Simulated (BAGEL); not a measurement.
**CH5BO2 (SMILES COBO) at HF/STO-3G (density fitting with qzvpp-jkfit)**

Aim: the vertical ionisation energy of CH5BO2 at HF/STO-3G (density fitting with qzvpp-jkfit), from 2 runs. 

The results are computed with BAGEL 1.2.2.

## Step 1: Starting point

CH5BO2 has 9 atoms, charge 0, and is taken as a singlet. As SMILES, `COBO`. The shape is that of a PBE0-D4/def2-TZVP optimisation. This is one conformer, not always the lowest.

Bond lengths: C1–O2 1.410 Å, O2–B3 1.356 Å, B3–O4 1.356 Å, C1–H5 1.094 Å, C1–H6 1.092 Å, C1–H7 1.092 Å, B3–H8 1.199 Å, O4–H9 0.962 Å. Some angles: C1–O2–B3 121.7°, O2–B3–O4 119.6°, O2–C1–H5 111.5°, O2–C1–H6 109.2°, O2–C1–H7 109.3°, O2–B3–H8 121.8°, O4–B3–H8 118.6°, B3–O4–H9 112.1°, H5–C1–H6 109.1°, H5–C1–H7 109.0°.

## Step 2: A single-point energy at HF/STO-3G (density fitting with qzvpp-jkfit)

Input file calc.json:

```json
{ "bagel" : [

{
  "title" : "molecule",
  "basis" : "sto-3g",
  "df_basis" : "qzvpp-jkfit",
  "angstrom" : "true",
  "geometry" : [
    { "atom" : "C", "xyz" : [       0.281800,       0.801900,      -1.057400 ] },
    { "atom" : "O", "xyz" : [      -0.113500,       0.454800,       0.251000 ] },
    { "atom" : "B", "xyz" : [      -0.134900,      -0.834100,       0.671600 ] },
    { "atom" : "O", "xyz" : [      -0.524600,      -1.118500,       1.938500 ] },
    { "atom" : "H", "xyz" : [       0.568100,      -0.079800,      -1.637600 ] },
    { "atom" : "H", "xyz" : [       1.131400,       1.486400,      -1.006200 ] },
    { "atom" : "H", "xyz" : [      -0.544800,       1.307500,      -1.561700 ] },
    { "atom" : "H", "xyz" : [       0.183900,      -1.738400,      -0.047600 ] },
    { "atom" : "H", "xyz" : [      -0.758900,      -0.326300,       2.432200 ] }
  ]
},

{ "title" : "hf", "charge" : 0 },

{ "title" : "print", "file" : "orbitals.molden", "orbitals" : "true" }

]}
```

Command:

```
$ BAGEL_NUM_THREADS=1 BAGEL calc.json > calc.out
```

Output:

```text
* using 1 threads per process

  ===============================================================
  ===============================================================

  *** Geometry ***

  { "atom" : "C", "xyz" : [      0.532525,      1.515371,     -1.998196 ] },
  { "atom" : "O", "xyz" : [     -0.214484,      0.859447,      0.474321 ] },
  { "atom" : "B", "xyz" : [     -0.254924,     -1.576221,      1.269140 ] },
  { "atom" : "O", "xyz" : [     -0.991350,     -2.113659,      3.663234 ] },
  { "atom" : "H", "xyz" : [      1.073553,     -0.150800,     -3.094616 ] },
  { "atom" : "H", "xyz" : [      2.138036,      2.808889,     -1.901442 ] },
  { "atom" : "H", "xyz" : [     -1.029523,      2.470817,     -2.951185 ] },
  { "atom" : "H", "xyz" : [      0.347521,     -3.285100,     -0.089951 ] },
  { "atom" : "H", "xyz" : [     -1.434113,     -0.616618,      4.596192 ] },

  Number of auxiliary basis functions:      394

  Since a DF basis is specified, we compute 2- and 3-index integrals:
    o Being stored without compression. Storage requirement is 0.002 GB

  Number of basis functions:       25
  Number of electrons      :       32

    * METHOD: MOLECULE                             0.11

  *** RHF ***

  === Nuclear Repulsion ===
   115.4389504612

      * DIIS with orbital gradients will be used.

  === RHF iteration (sto-3g) ===
      0       -212.39033211          0.02036456           0.01
      1       -212.46349637          0.00575571           0.01
      2       -212.46908994          0.00109369           0.01
      3       -212.46941161          0.00007989           0.01
      4       -212.46941355          0.00002441           0.01
      5       -212.46941375          0.00000497           0.01
      6       -212.46941376          0.00000141           0.01
      7       -212.46941376          0.00000046           0.01
      8       -212.46941376          0.00000011           0.01
      9       -212.46941376          0.00000003           0.01
     10       -212.46941376          0.00000001           0.01
    * SCF iteration converged.

    * Permanent dipole moment:
           (   -0.052723,    -0.525341,     0.310623) a.u.

    * METHOD: HF                                   0.15

    * METHOD: PRINT                                0.00

  ===============================================================
```

Wall time 0.38 s (1 thread of Arm Neoverse V1, shared host).

## Step 3: The doublet cation at the same level

Input file job.json:

```json
{ "bagel" : [

{
  "title" : "molecule",
  "basis" : "sto-3g",
  "df_basis" : "qzvpp-jkfit",
  "angstrom" : true,
  "geometry" : [
    { "atom" : "C", "xyz" : [    0.281800,    0.801900,   -1.057400 ] },
    { "atom" : "O", "xyz" : [   -0.113500,    0.454800,    0.251000 ] },
    { "atom" : "B", "xyz" : [   -0.134900,   -0.834100,    0.671600 ] },
    { "atom" : "O", "xyz" : [   -0.524600,   -1.118500,    1.938500 ] },
    { "atom" : "H", "xyz" : [    0.568100,   -0.079800,   -1.637600 ] },
    { "atom" : "H", "xyz" : [    1.131400,    1.486400,   -1.006200 ] },
    { "atom" : "H", "xyz" : [   -0.544800,    1.307500,   -1.561700 ] },
    { "atom" : "H", "xyz" : [    0.183900,   -1.738400,   -0.047600 ] },
    { "atom" : "H", "xyz" : [   -0.758900,   -0.326300,    2.432200 ] }
  ]
},
{ "title" : "uhf", "charge" : 1, "nopen" : 1 },
{ "title" : "print", "file" : "orbitals.molden", "orbitals" : true }

]}
```

Command:

```
$ BAGEL_NUM_THREADS=1 BAGEL job.json > job.out
```

Output:

```text
* using 1 threads per process

  ===============================================================
  ===============================================================

  *** Geometry ***

  { "atom" : "C", "xyz" : [      0.532525,      1.515371,     -1.998196 ] },
  { "atom" : "O", "xyz" : [     -0.214484,      0.859447,      0.474321 ] },
  { "atom" : "B", "xyz" : [     -0.254924,     -1.576221,      1.269140 ] },
  { "atom" : "O", "xyz" : [     -0.991350,     -2.113659,      3.663234 ] },
  { "atom" : "H", "xyz" : [      1.073553,     -0.150800,     -3.094616 ] },
  { "atom" : "H", "xyz" : [      2.138036,      2.808889,     -1.901442 ] },
  { "atom" : "H", "xyz" : [     -1.029523,      2.470817,     -2.951185 ] },
  { "atom" : "H", "xyz" : [      0.347521,     -3.285100,     -0.089951 ] },
  { "atom" : "H", "xyz" : [     -1.434113,     -0.616618,      4.596192 ] },

  Number of auxiliary basis functions:      394

  Since a DF basis is specified, we compute 2- and 3-index integrals:
    o Being stored without compression. Storage requirement is 0.002 GB

  Number of basis functions:       25
  Number of electrons      :       32

    * METHOD: MOLECULE                             0.11

  *** Open-shell HF ***

  === Nuclear Repulsion ===
   115.4389504612

      * DIIS with orbital gradients will be used.

  === UHF iteration (sto-3g) ===
      0       -212.06770832          0.04077403           0.02
      1       -212.16218975          0.01967406           0.02
      2       -212.18460424          0.01058603           0.02
      3       -212.19162738          0.00364750           0.02
      4       -212.19543616          0.00097793           0.02
      5       -212.19590366          0.00044871           0.01
      6       -212.19602225          0.00041986           0.01
      7       -212.19609879          0.00041821           0.01
      8       -212.19648290          0.00032272           0.01
      9       -212.19669327          0.00024905           0.01
     10       -212.19667918          0.00010414           0.01
     11       -212.19675362          0.00012579           0.01
     12       -212.19676876          0.00002164           0.01
     13       -212.19676912          0.00000522           0.01
     14       -212.19676944          0.00000181           0.01
     15       -212.19676948          0.00000108           0.01
     16       -212.19676949          0.00000073           0.02
     17       -212.19676949          0.00000058           0.01
     18       -212.19676949          0.00000042           0.01
     19       -212.19676949          0.00000028           0.02
     20       -212.19676949          0.00000026           0.01
     21       -212.19676949          0.00000024           0.02
     22       -212.19676949          0.00000019           0.01
     23       -212.19676949          0.00000016           0.01
     24       -212.19676949          0.00000015           0.01
     25       -212.19676949          0.00000014           0.01
     26       -212.19676949          0.00000012           0.01
     27       -212.19676949          0.00000006           0.01
     28       -212.19676949          0.00000004           0.02
     29       -212.19676949          0.00000002           0.02
     30       -212.19676949          0.00000001           0.01
    * SCF iteration converged.

    * S^2 (UHF) is 0.9092

    * Permanent dipole moment:
           (    0.038209,    -0.807253,     0.115792) a.u.

    * METHOD: UHF                                  0.52

    * METHOD: PRINT                                0.00

  ===============================================================
```

Run time: 0.77 s. Hardware: 1 thread of Arm Neoverse V1, shared host.

## Step 4: Outcome

At HF/STO-3G (density fitting with qzvpp-jkfit):

```
                                          quantity          value
                      singlet CH5BO2: total energy  -212.46941 Eh
                     singlet CH5BO2: dipole moment         1.56 D
                       singlet CH5BO2: HOMO energy       -9.58 eV
                       singlet CH5BO2: LUMO energy        9.74 eV
                     singlet CH5BO2: HOMO–LUMO gap       19.32 eV
                      doublet cation: total energy  -212.19677 Eh
                              doublet cation: ⟨S²⟩          0.909
vertical ionisation energy (to the doublet cation)       7.419 eV
```

**Reading.** Removing an electron at fixed nuclei costs 7.42 eV (716 kJ/mol). The negative HOMO energy of the first species, 9.58 eV, lies 2.16 eV above that difference. In a minimal basis such a difference can be off by several eV, whatever the method. ⟨S²⟩ (doublet cation) is 0.91 where a pure doublet has 0.75: the reference is spin-contaminated.
